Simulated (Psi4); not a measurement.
**GaF (SMILES [F][Ga]): B3LYP/pcseg-2 (sweep point 3)**

Aim: the vertical singlet–triplet gap of GaF at B3LYP/pcseg-2 (sweep point 3), from 2 runs. The job is set up through a Python script.

The calculation is run with Psi4 1.11.

### Step 1. Starting point

GaF has 2 atoms, charge 0, and is taken as a singlet. SMILES: `[F][Ga]`. The shape is that of a PBE0-D4/def2-TZVP optimisation.

Bond lengths: F1–Ga2 1.787 Å.

### Step 2. A single-point energy at B3LYP/pcseg-2 (sweep point 3)

Contents of job.py:

```python
import psi4

psi4.set_memory('1600 MB')
psi4.set_num_threads(1)
psi4.core.set_output_file('psi4.out', False)

m = psi4.geometry("""
F      0.00000000     0.00000000     0.01190527
Ga     0.00000000     0.00000000     3.38799548
units au
symmetry c1
""")

options = {'puream': True, 'scf_type': 'pk', 'dft_radial_points': 99, 'dft_spherical_points': 590}
psi4.set_options(options)

e_tot, wfn = psi4.energy("b3lyp/pcseg-2", molecule=m, return_wfn=True)
print('E =', round(e_tot, 9))
for k, v in sorted(psi4.core.scalar_variables().items()):
    print(f'{k:45s} {v:18.10f}')
```

Command:

```bash
$ python job.py
```

psi4.out, shortened:

```text
[...]
  Running in c1 symmetry.
[...]
  Nuclear repulsion =   82.639971874448236
[...]
  Multiplicity = 1
[...]
  Nalpha       = 20
  Nbeta        = 20
[...]
    Number of basis functions: 73
[...]
   @RKS iter   1: -2023.81966951403501   -2.68681e+00   2.67004e-02 ADIIS/DIIS
[...]
   @RKS iter   9: -2024.89622344327677   -6.81803e-09   2.83942e-07 DIIS
[...]
    Orbital Energies [Eh]
    ---------------------
    Doubly Occupied:
       1A   -372.447710     2A    -45.841821     3A    -40.589725
       4A    -40.589725     5A    -40.587035     6A    -24.613559
       7A     -5.488734     8A     -3.774113     9A     -3.774113
      10A     -3.766605    11A     -1.111621    12A     -0.830469
      13A     -0.830469    14A     -0.825151    15A     -0.825151
      16A     -0.820433    17A     -0.442632    18A     -0.374546
      19A     -0.374546    20A     -0.283403
[...]
  @RKS Final Energy: -2024.89622344327677
   => Energetics <=
    Nuclear Repulsion Energy =             82.6399718744482357
    One-Electron Energy =               -2990.1102997899429283
    Two-Electron Energy =                 951.5129235881277054
    DFT Exchange-Correlation Energy =     -68.9388191159098369
    Empirical Dispersion Energy =           0.0000000000000000
    VV10 Nonlocal Energy =                  0.0000000000000000
    Total Energy =                      -2024.8962234432767673
[...]
 Multipole Moments:
 ------------------------------------------------------------------------------------
     Multipole            Electronic (a.u.)      Nuclear  (a.u.)        Total (a.u.)
 ------------------------------------------------------------------------------------
 L = 1.  Multiply by 2.5417464519 to convert [e a0] to [Debye]
 Dipole X            :         -0.0000000            0.0000000           -0.0000000
 Dipole Y            :         -0.0000000            0.0000000           -0.0000000
 Dipole Z            :          2.1487275           -1.2049111            0.9438164
 Magnitude           :                                                    0.9438164
[...]
```

Standard output:

```text
E = -2024.896223443
CURRENT ENERGY                                  -2024.8962234433
CURRENT REFERENCE ENERGY                        -2024.8962234433
DD SOLVATION ENERGY                                 0.0000000000
DFT FUNCTIONAL TOTAL ENERGY                     -2024.8962234433
DFT TOTAL ENERGY                                -2024.8962234433
DFT VV10 ENERGY                                     0.0000000000
DFT XC ENERGY                                     -68.9388191159
GRID ELECTRONS ALPHA                               20.0000000365
GRID ELECTRONS BETA                                20.0000000365
GRID ELECTRONS TOTAL                               40.0000000730
NUCLEAR REPULSION ENERGY                           82.6399718744
ONE-ELECTRON ENERGY                             -2990.1102997899
PCM POLARIZATION ENERGY                             0.0000000000
PE ENERGY                                           0.0000000000
SCF ITERATION ENERGY                            -2024.8962234433
SCF ITERATIONS                                      9.0000000000
SCF TOTAL ENERGY                                -2024.8962234433
TWO-ELECTRON ENERGY                               951.5129235881
XC GRID RADIAL POINTS                              99.0000000000
XC GRID SPHERICAL POINTS                          590.0000000000
XC GRID TOTAL POINTS                           112066.0000000000
```

It took 7.2 s on 1 thread of Intel Xeon at 2.70GHz, shared host; peak memory 0.52 GiB.

### Step 3. The triplet

Contents of calc.py:

```python
import psi4

psi4.set_memory(1600000000)
psi4.set_num_threads(1)
psi4.set_output_file('psi4.out', False)

m = psi4.geometry("""
0 3
F      0.00000000     0.00000000     0.01190527
Ga     0.00000000     0.00000000     3.38799548
units bohr
symmetry c1
""")

options = {'basis': 'pcseg-2', 'reference': 'uks', 'puream': True, 'scf_type': 'pk', 'dft_radial_points': 99, 'dft_spherical_points': 590, 'maxiter': 100}
psi4.set_options(options)

e, wfn = psi4.energy("b3lyp", return_wfn=True)
print(f'total energy {e:.8f} hartree = {e * 27.211386:.5f} eV')
```

Command:

```bash
$ python calc.py
```

psi4.out, shortened:

```text
[...]
  Running in c1 symmetry.
[...]
  Nuclear repulsion =   82.639971874448236
[...]
  Multiplicity = 3
[...]
  Nalpha       = 21
  Nbeta        = 19
[...]
    Number of basis functions: 73
[...]
   @UKS iter   1: -2023.57567584543699   -2.44282e+00   2.69726e-02 DIIS/ADIIS
[...]
   @UKS iter  11: -2024.74511944276469   -3.40128e-09   3.29040e-07 DIIS
[...]
   @S^2 Observed:                2.002466291E+00
[...]
    Orbital Energies [Eh]
    ---------------------
    Alpha Occupied:
       1A   -372.492594     2A    -45.885414     3A    -40.634242
       4A    -40.632111     5A    -40.631723     6A    -24.665186
       7A     -5.535931     8A     -3.824417     9A     -3.816999
      10A     -3.815769    11A     -1.159514    12A     -0.877626
      13A     -0.877415    14A     -0.874991    15A     -0.870016
      16A     -0.867956    17A     -0.493904    18A     -0.415737
      19A     -0.413659    20A     -0.348154    21A     -0.147670
    Alpha Virtual:
      22A     -0.093178    23A     -0.013728    24A      0.100967
      25A      0.107219    26A      0.130865    27A      0.152986
[...]
  @UKS Final Energy: -2024.74511944276469
   => Energetics <=
    Nuclear Repulsion Energy =             82.6399718744482357
    One-Electron Energy =               -2988.3065414762213550
    Two-Electron Energy =                 949.8249142190193197
    DFT Exchange-Correlation Energy =     -68.9034640600108901
    Empirical Dispersion Energy =           0.0000000000000000
    VV10 Nonlocal Energy =                  0.0000000000000000
    Total Energy =                      -2024.7451194427646897
[...]
 Multipole Moments:
 ------------------------------------------------------------------------------------
     Multipole            Electronic (a.u.)      Nuclear  (a.u.)        Total (a.u.)
 ------------------------------------------------------------------------------------
 L = 1.  Multiply by 2.5417464519 to convert [e a0] to [Debye]
 Dipole X            :         -0.0000000            0.0000000           -0.0000000
 Dipole Y            :          0.0000000            0.0000000            0.0000000
 Dipole Z            :          2.1010745           -1.2049111            0.8961634
 Magnitude           :                                                    0.8961634
[...]
```

Standard output:

```text
total energy -2024.74511944 hartree = -55096.12100 eV
```

Run time: 9.9 s. Hardware: 1 thread of Intel Xeon at 2.70GHz, shared host; peak memory 0.52 GiB.

### Step 4. Outcome

At B3LYP/pcseg-2 (sweep point 3):

| quantity | value |
| --- | --- |
| singlet: total energy | -2024.89622 Eh |
| singlet: dipole moment | 2.40 D |
| singlet: HOMO energy | -7.71 eV |
| singlet: LUMO energy | -1.69 eV |
| singlet: HOMO–LUMO gap | 6.03 eV |
| triplet: total energy | -2024.74512 Eh |
| triplet: dipole moment | 2.28 D |
| triplet: HOMO energy (highest over α and β) | -4.02 eV |
| triplet: ⟨S²⟩ | 2.002 |
| vertical energy of the triplet above the singlet | 4.112 eV |

In words: At this shape the triplet lies 4.11 eV (397 kJ/mol) above the singlet.
